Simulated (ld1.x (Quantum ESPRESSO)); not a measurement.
# Pseudopotential generation for Pt: PAW, PBE, part 2 of 2

Task: generate the file, and judge it by its errors in other configurations, its logarithmic derivatives, its ghosts and its cutoff.

ld1.x (Quantum ESPRESSO) 7.5; PBE, scalar-relativistic. Earlier steps stand in the parts before.

### Step 3. Configuration tests

Pt.test.in reads:

```
 &input
   title='Pt', zed=78., rel=1, dft='PBE', iswitch=2,
   config='[Xe] 4f14 5d9 6s1 6p0'
 /
 &test
   file_pseudo='Pt.UPF', nconf=8,
   configts(1)='4f14 5s2 5p6 5d9 6s1 6p0',
   configts(2)='4f14 5s2 5p6 5d9 6s0 6p0',
   configts(3)='4f14 5s2 5p6 5d8 6s0 6p0',
   configts(4)='4f14 5s2 5p6 5d7 6s0 6p0',
   configts(5)='4f14 5s2 5p5 5d9 6s1 6p0',
   configts(6)='4f14 5s2 5p6 5d9 6s0 6p1',
   configts(7)='4f14 5s2 5p6 5d9 6s0.5 6p0',
   configts(8)='4f14 5s2 5p6 5d8 6s1 6p0'
 /
```

On the command line:

```
$ ld1.x < Pt.test.in > Pt.test.out
```

Pt.test.out, the pseudopotential blocks, each with the warnings that came before it:

```text
     ---------------------- Testing the pseudopotential ----------------------

     Pt
     scalar relativistic calculation

     atomic number is 78.00   valence charge is 32.00
     dft =SLA  PW   PBX  PBC   lsd =0 sic =0 latt =0  beta=0.20 tr2=1.0E-14
     mesh =1277 r(mesh) =  98.81913 xmin = -7.00 dx = 0.01250

     n l     nl             e AE (Ry)        e PS (Ry)    De AE-PS (Ry)
     4 3     4F   1(14.00)       -5.15060       -5.15066        0.00006
     1 0     5S   1( 2.00)       -7.48353       -7.48353        0.00000
     2 1     5P   1( 6.00)       -4.11726       -4.11727        0.00001
     3 2     5D   1( 9.00)       -0.45135       -0.45136        0.00001
     2 0     6S   1( 1.00)       -0.41593       -0.41591       -0.00002
     3 1     6P   1( 0.00)       -0.06177       -0.06176       -0.00001

     eps = 8.5E-15  iter = 19

     Etot =  -36827.040744 Ry,  -18413.520372 Ha, -501057.414987 eV
     Etotps = -1674.342105 Ry,    -837.171052 Ha,  -22780.584857 eV

     Ekin =    1738.032990 Ry,     869.016495 Ha,   23647.143502 eV
     Encl =   -3679.593998 Ry,   -1839.796999 Ha,  -50063.426760 eV
     Ehrt =     975.583671 Ry,     487.791836 Ha,   13273.492049 eV
     Ecxc =    -708.364768 Ry,    -354.182384 Ha,   -9637.793648 eV
     (Ecc =    -217.970826 Ry,    -108.985413 Ha,   -2965.644172 eV)

     ---------------------- End of pseudopotential test ----------------------

     BEWARE! Errors in PS-KS equations
     Warning: n=1, l=0 expected 0 nodes, found 1
     Warning: n=2, l=0 expected 1 nodes, found 5
     Warning: n=2, l=1 expected 0 nodes, found 1
     ---------------------- Testing the pseudopotential ----------------------

     Pt
     scalar relativistic calculation

     atomic number is 78.00   valence charge is 32.00
     dft =SLA  PW   PBX  PBC   lsd =0 sic =0 latt =0  beta=0.20 tr2=1.0E-14
     mesh =1277 r(mesh) =  98.81913 xmin = -7.00 dx = 0.01250

     n l     nl             e AE (Ry)        e PS (Ry)    De AE-PS (Ry)
     4 3     4F   1(14.00)       -5.75245       -5.75822        0.00577  !
     1 0     5S   1( 2.00)       -8.08868       -8.12056        0.03188  !
     2 1     5P   1( 6.00)       -4.72626       -1.15677       -3.56950  !
     3 2     5D   1( 9.00)       -1.05131       -1.05403        0.00272
     2 0     6S   1( 0.00)       -0.94666       -0.94666        0.00000
     3 1     6P   1( 0.00)       -0.48931       -0.48931        0.00000

     eps = 2.4E-15  iter = 24

     Etot =  -36826.365005 Ry,  -18413.182502 Ha, -501048.221089 eV
     Etotps =  -708.818493 Ry,    -354.409246 Ha,   -9643.966896 eV
     dEtot_ae =       0.675739 Ry
     dEtot_ps =     965.523612 Ry,   Delta E=    -964.847873 Ry

     Ekin =    -113.283041 Ry,     -56.641521 Ha,   -1541.294292 eV
     Encl =       0.000000 Ry,       0.000000 Ha,       0.000000 eV
     Ehrt =       0.000000 Ry,       0.000000 Ha,       0.000000 eV
     Ecxc =    -595.535452 Ry,    -297.767726 Ha,   -8102.672603 eV
     (Ecc =    -217.970826 Ry,    -108.985413 Ha,   -2965.644172 eV)

     ---------------------- End of pseudopotential test ----------------------

     BEWARE! Errors in PS-KS equations
     ---------------------- Testing the pseudopotential ----------------------

     Pt
     scalar relativistic calculation

     atomic number is 78.00   valence charge is 32.00
     dft =SLA  PW   PBX  PBC   lsd =0 sic =0 latt =0  beta=0.20 tr2=1.0E-14
     mesh =1277 r(mesh) =  98.81913 xmin = -7.00 dx = 0.01250

     n l     nl             e AE (Ry)        e PS (Ry)    De AE-PS (Ry)
     4 3     4F   1(14.00)       -6.69553       -6.69553        0.00000
     1 0     5S   1( 2.00)       -9.02316       -9.02316        0.00000
     2 1     5P   1( 6.00)       -5.64791       -5.72724        0.07933  !
     3 2     5D   1( 8.00)       -1.90197       -2.02515        0.12318  !
     2 0     6S   1( 0.00)       -1.62679       -1.62679        0.00000
     3 1     6P   1( 0.00)       -1.05468       -1.05468        0.00000

     eps = 5.6E-19  iter =  4

     Etot =  -36824.897554 Ry,  -18412.448777 Ha, -501028.255408 eV
     Etotps =  -757.883867 Ry,    -378.941933 Ha,  -10311.535316 eV
     dEtot_ae =       2.143189 Ry
     dEtot_ps =     916.458238 Ry,   Delta E=    -914.315048 Ry

     Ekin =    -162.348415 Ry,     -81.174207 Ha,   -2208.862712 eV
     Encl =       0.000000 Ry,       0.000000 Ha,       0.000000 eV
     Ehrt =       0.000000 Ry,       0.000000 Ha,       0.000000 eV
     Ecxc =    -595.535452 Ry,    -297.767726 Ha,   -8102.672603 eV
     (Ecc =    -217.970826 Ry,    -108.985413 Ha,   -2965.644172 eV)

     ---------------------- End of pseudopotential test ----------------------

     BEWARE! Errors in PS-KS equations
     ---------------------- Testing the pseudopotential ----------------------

     Pt
     scalar relativistic calculation

     atomic number is 78.00   valence charge is 32.00
     dft =SLA  PW   PBX  PBC   lsd =0 sic =0 latt =0  beta=0.20 tr2=1.0E-14
     mesh =1277 r(mesh) =  98.81913 xmin = -7.00 dx = 0.01250

     n l     nl             e AE (Ry)        e PS (Ry)    De AE-PS (Ry)
     4 3     4F   1(14.00)       -7.76201       -7.76201        0.00000
     1 0     5S   1( 2.00)      -10.07200      -10.07200        0.00000
     2 1     5P   1( 6.00)       -6.67718       -6.67718        0.00000
     3 2     5D   1( 7.00)       -2.84915       -3.15151        0.30236  !
     2 0     6S   1( 0.00)       -2.37844       -2.37844        0.00000
     3 1     6P   1( 0.00)       -1.70109       -1.70109        0.00000

     eps = 1.4E-27  iter =  5

     Etot =  -36822.529665 Ry,  -18411.264833 Ha, -500996.038641 eV
     Etotps =  -786.471214 Ry,    -393.235607 Ha,  -10700.485990 eV
     dEtot_ae =       4.511078 Ry
     dEtot_ps =     887.870890 Ry,   Delta E=    -883.359812 Ry

     Ekin =    -190.935762 Ry,     -95.467881 Ha,   -2597.813387 eV
     Encl =       0.000000 Ry,       0.000000 Ha,       0.000000 eV
     Ehrt =       0.000000 Ry,       0.000000 Ha,       0.000000 eV
     Ecxc =    -595.535452 Ry,    -297.767726 Ha,   -8102.672603 eV
     (Ecc =    -217.970826 Ry,    -108.985413 Ha,   -2965.644172 eV)

     ---------------------- End of pseudopotential test ----------------------

     BEWARE! Errors in PS-KS equations
     ---------------------- Testing the pseudopotential ----------------------

     Pt
     scalar relativistic calculation

     atomic number is 78.00   valence charge is 32.00
     dft =SLA  PW   PBX  PBC   lsd =0 sic =0 latt =0  beta=0.20 tr2=1.0E-14
     mesh =1277 r(mesh) =  98.81913 xmin = -7.00 dx = 0.01250

     n l     nl             e AE (Ry)        e PS (Ry)    De AE-PS (Ry)
     4 3     4F   1(14.00)       -6.18655       -6.18655        0.00000
     1 0     5S   1( 2.00)       -8.45774       -8.45774        0.00000
     2 1     5P   1( 5.00)       -5.05771       -5.05771        0.00000
     3 2     5D   1( 9.00)       -1.27989       -1.53520        0.25531  !
     2 0     6S   1( 1.00)       -1.04117       -1.09364        0.05247  !
     3 1     6P   1( 0.00)       -0.54108       -0.54108        0.00000

     eps = 3.9E-15  iter =  4

     Etot =  -36822.472734 Ry,  -18411.236367 Ha, -500995.264052 eV
     Etotps =  -739.261635 Ry,    -369.630817 Ha,  -10058.166942 eV
     dEtot_ae =       4.568009 Ry
     dEtot_ps =     935.080470 Ry,   Delta E=    -930.512460 Ry

     Ekin =    -143.726183 Ry,     -71.863091 Ha,   -1955.494339 eV
     Encl =       0.000000 Ry,       0.000000 Ha,       0.000000 eV
     Ehrt =       0.000000 Ry,       0.000000 Ha,       0.000000 eV
     Ecxc =    -595.535452 Ry,    -297.767726 Ha,   -8102.672603 eV
     (Ecc =    -217.970826 Ry,    -108.985413 Ha,   -2965.644172 eV)

     ---------------------- End of pseudopotential test ----------------------

     BEWARE! Errors in PS-KS equations
     ---------------------- Testing the pseudopotential ----------------------

     Pt
     scalar relativistic calculation

     atomic number is 78.00   valence charge is 32.00
     dft =SLA  PW   PBX  PBC   lsd =0 sic =0 latt =0  beta=0.20 tr2=1.0E-14
     mesh =1277 r(mesh) =  98.81913 xmin = -7.00 dx = 0.01250

     n l     nl             e AE (Ry)        e PS (Ry)    De AE-PS (Ry)
     4 3     4F   1(14.00)       -5.29917       -5.30869        0.00952  !
     1 0     5S   1( 2.00)       -7.63424       -7.66168        0.02744  !
     2 1     5P   1( 6.00)       -4.26994       -4.28956        0.01962  !
     3 2     5D   1( 9.00)       -0.59640       -0.60167        0.00527  !
     2 0     6S   1( 0.00)       -0.52392       -0.52392        0.00000
     3 1     6P   1( 1.00)       -0.13489       -0.01179       -0.12310  !

     eps = 3.4E-15  iter = 26

     Etot =  -36826.669673 Ry,  -18413.334837 Ha, -501052.366315 eV
     Etotps =  -716.344623 Ry,    -358.172312 Ha,   -9746.365114 eV
     dEtot_ae =       0.371071 Ry
     dEtot_ps =     957.997481 Ry,   Delta E=    -957.626411 Ry

     Ekin =    -120.809171 Ry,     -60.404586 Ha,   -1643.692510 eV
     Encl =       0.000000 Ry,       0.000000 Ha,       0.000000 eV
     Ehrt =       0.000000 Ry,       0.000000 Ha,       0.000000 eV
     Ecxc =    -595.535452 Ry,    -297.767726 Ha,   -8102.672603 eV
     (Ecc =    -217.970826 Ry,    -108.985413 Ha,   -2965.644172 eV)

     ---------------------- End of pseudopotential test ----------------------
```

7 tests gave no usable energy difference (4f14 5s2 5p6 5d9 6s0 6p0; 4f14 5s2 5p6 5d8 6s0 6p0; 4f14 5s2 5p6 5d7 6s0 6p0; 4f14 5s2 5p5 5d9 6s1 6p0; others); the test run stopped with "negative rho".

### Step 4. Does it scatter like the atom?

Taken from the files of the generation run. The phase is arctan(r·u′/u) with u = r·R, unwrapped, with energies in Ry. A pole is an energy at which the radial function vanishes at the test radius. The pseudo phase is shifted by a multiple of π to meet the all-electron one at the reference energy. Levels narrower than the energy grid can be missing from the poles. Left out: p, d, where the overlap operator is not positive , so their phases aren't trusted. The last column is the largest difference on the grid between −1 and +1 Ry.

| channel | radius (bohr) | reference (Ry) | poles AE | poles PS | window around the reference with phases within 0.05 rad (Ry) | largest difference near zero (rad) |
| --- | --- | --- | --- | --- | --- | --- |
| s | 2.46 | -0.42 | -7.46, 2.31 | -7.46, 2.28 | the whole range | 0.001 |
| f | 2.46 | -5.15 | -5.14, 4.23 | -5.14, 4.24 | the whole range | 0.000 |

Phases (rad) along the scan:

```
E (Ry)    s AE    s PS    f AE    f PS
 -9.00   1.424   1.424   1.443   1.443
 -8.52   1.418   1.418   1.440   1.440
 -8.04   1.409   1.409   1.437   1.437
 -7.56   1.345   1.345   1.433   1.433
 -7.08  -1.727  -1.727   1.429   1.429
 -6.60  -1.740  -1.740   1.425   1.425
 -6.12  -1.749  -1.749   1.420   1.420
 -5.64  -1.760  -1.760   1.415   1.415
 -5.16  -1.771  -1.771   1.381   1.381
 -4.68  -1.785  -1.785  -1.738  -1.738
 -4.20  -1.801  -1.801  -1.746  -1.746
 -3.72  -1.822  -1.822  -1.754  -1.754
 -3.24  -1.848  -1.848  -1.764  -1.764
 -2.76  -1.884  -1.885  -1.775  -1.775
 -2.28  -1.937  -1.937  -1.788  -1.788
 -1.80  -2.020  -2.021  -1.804  -1.804
 -1.32  -2.175  -2.175  -1.824  -1.824
 -0.84  -2.527  -2.527  -1.850  -1.850
 -0.36  -3.361  -3.361  -1.885  -1.885
  0.12  -4.109  -4.110  -1.935  -1.935
  0.60  -4.412  -4.413  -2.014  -2.014
  1.08  -4.552  -4.553  -2.157  -2.157
  1.56  -4.633  -4.634  -2.484  -2.483
  2.04  -4.687  -4.690  -3.307  -3.304
  2.52  -4.729  -4.732  -4.117  -4.115
  3.00  -4.765  -4.770  -4.439  -4.438
  3.48  -4.798  -4.806  -4.587  -4.586
  3.96  -4.832  -4.844  -4.675  -4.674
  4.44  -4.870  -4.891  -4.739  -4.737
  4.92  -4.917  -4.955  -4.795  -4.793
```

### Step 5. Plane-wave convergence, by spherical Bessel functions

This step uses the generator's waves and projectors in a separate script. Basis: spherical Bessel functions vanishing at 20 bohr, q² up to the cutoff; potential fixed at the reference.

No cutoffs are read. The overlap operator is not positive in p, d (lowest eigenvalue -3.836), so the test is not defined there. The ghost test is not conclusive.

### Step 6. What came out

The summary covers parts 1 to 2.

| quantity | value |
| --- | --- |
| cutoffs | not determined |
| bound ghosts | not determined |
| configuration tests | no usable energy difference |
| largest phase difference near zero energy, channels read | 0.001 rad |
| lowest eigenvalue of the overlap (Bessel basis) | -3.836 (d) |

In words: The overlap operator is not positive definite in p, d, so a plane-wave run would break down once the basis is large enough. No cutoffs are read. Ghosts could not be judged. Near zero energy the phases of the channels with partial waves that could be evaluated agree within 0.001 rad. These are tests on the free atom; a crystal test is still owed.

Run time: the calculation behind this took 3.3 s (wall time) on one thread of Arm Neoverse V2. The machine was shared, so the time is rough.
